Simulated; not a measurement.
# ZnNH2 (SMILES [NH2][Zn]) at U-r2SCAN/def2-SVPD

Aim: the vertical ionisation energy of ZnNH2 at U-r2SCAN/def2-SVPD, from 2 runs. 

Program for the calculation: unnamed code.

39 further runs of the same task are left out: 39 set aside as unsound or not needed. Runs told in other sessions of the task aren't counted.

### Step 1. Starting point

ZnNH2 has 4 atoms, charge 0, and is taken as a doublet. As SMILES, `[NH2][Zn]`. The shape is that of a PBE0-D4/def2-TZVP optimisation.

Bond lengths: N1–Zn2 1.893 Å, N1–H3 1.017 Å, N1–H4 1.017 Å. Angles: Zn2–N1–H3 111.1°, Zn2–N1–H4 111.1°, H3–N1–H4 106.0°.

### Step 2. The energy at U-r2SCAN/def2-SVPD

in.yaml

```yaml
crystal:
  periodic: [false, false, false]
  atoms:
    - {symbol: "N", position_ang: [-0.287500, 0.194300, 0.090800]}
    - {symbol: Zn, position_ang: [1.472700, -0.164600, 0.686900]}
    - {symbol: H, position_ang: [-0.844000, -0.656000, 0.057600]}
    - {symbol: H, position_ang: [-0.285700, 0.565800, -0.855600]}
basis:
  gaussian:
    orbitals: def2-SVPD
magnetization:
  spin_polarized: true
  initial_magnetization: 1
hamiltonian:
  xc: {name: r2SCAN}
accuracy: high
output:
  orbitals: {seedname: orbitals}
```

The run is started by

```console
$ dft run in.yaml --threads 1 --pin off --max-ram 2610MiB --events-out events.jsonl --progress --plain --runs-dir runs
```

The log of the run:

```text
Warning: RAYON_NUM_THREADS=1 ignored (pool sized by the plan → 1); use --threads N
Functional definition: r2SCAN
  name "r2SCAN"
  parameter k0 = 0.174
  parameter k1 = 0.065
  parameter a1 = 4.9479
  exchange = r2scan_x(k0 = k0, k1 = k1, a1 = a1)
  correlation = r2scan_c
1331 factors; integrals over basis functions are off by at most 4.1e-9 eV
mean field evaluation 1: about -49922.6934 eV, gradient 4.8e1 eV
mean field evaluation 2: about -49853.1463 eV, gradient 1.0e2 eV
mean field evaluation 4: about -49931.9447 eV, gradient 1.1e1 eV
mean field evaluation 8: about -49932.3346 eV, gradient 2.0e-1 eV
mean field evaluation 16: about -49932.3350 eV, gradient 1.8e-4 eV
mean field -49932.33500506 eV, -1834.9794660838 hartree, gradient 2.4e-8 eV, S^2 0.755774; 0 other end points of the search recorded, 0 dependent functions left out
reference -49932.33501295 eV, -1834.9794663737 hartree; 20, 19 occupied and 50, 51 virtual orbitals, 1331 factors
Total energy: -49932.33501295 eV, -1834.9794663737 hartree
```

It took 14 s on 1 thread of Arm Neoverse V2, shared host; peak memory 0.31 GiB.

### Step 3. The singlet cation at the same level

job.yaml

```yaml
crystal:
  periodic: [false, false, false]
  atoms:
    - {symbol: "N", position_ang: [-0.287500, 0.194300, 0.090800]}
    - {symbol: Zn, position_ang: [1.472700, -0.164600, 0.686900]}
    - {symbol: H, position_ang: [-0.844000, -0.656000, 0.057600]}
    - {symbol: H, position_ang: [-0.285700, 0.565800, -0.855600]}
basis:
  gaussian: {orbitals: def2-SVPD}
total_charge: 1
hamiltonian: {xc: r2scan}
accuracy: high
output: {orbitals: {seedname: orbitals}}
```

The run is started by

```console
$ dft run job.yaml --threads 1 --pin off --max-ram 2610MiB --events-out events.jsonl --progress --plain --runs-dir runs
```

The log of the run, cut to the lines that bear on the results:

```text
Warning: RAYON_NUM_THREADS=1 ignored (pool sized by the plan → 1); use --threads N
[... 7 set-up lines as earlier in the session ...]
1330 factors; integrals over basis functions are off by at most 4.1e-9 eV
mean field evaluation 1: about -49898.1711 eV, gradient 1.1e2 eV
mean field evaluation 2: about -49734.1782 eV, gradient 1.9e2 eV
mean field evaluation 4: about -49923.7216 eV, gradient 1.5e1 eV
mean field evaluation 8: about -49924.3592 eV, gradient 3.2e-1 eV
mean field evaluation 16: about -49924.3559 eV, gradient 2.9e-5 eV
mean field -49924.35591034 eV, -1834.6862397613 hartree, gradient 7.4e-9 eV, S^2 0.000000; 0 other end points of the search recorded, 0 dependent functions left out
reference -49924.35591167 eV, -1834.6862398101 hartree; 19, 19 occupied and 51, 51 virtual orbitals, 1330 factors
Total energy: -49924.35591167 eV, -1834.6862398101 hartree
```

Wall time 7.5 s (1 thread of Arm Neoverse V2, shared host); peak memory 0.2 GiB.

### Step 4. Results

At U-r2SCAN/def2-SVPD:

```
                                          quantity           value
                       doublet ZnNH2: total energy  -1834.97947 Eh
 doublet ZnNH2: HOMO energy (highest over α and β)        -4.95 eV
  doublet ZnNH2: LUMO energy (lowest over α and β)        -3.10 eV
                               doublet ZnNH2: ⟨S²⟩           0.756
                      singlet cation: total energy  -1834.68624 Eh
                       singlet cation: HOMO energy       -12.55 eV
                       singlet cation: LUMO energy       -10.78 eV
                     singlet cation: HOMO–LUMO gap         1.77 eV
vertical ionisation energy (to the singlet cation)        7.979 eV
```

**Reading.** The vertical ionisation energy comes to 7.98 eV (184 kcal/mol). Only the singlet of the ionised species was computed; a triplet could lie lower.
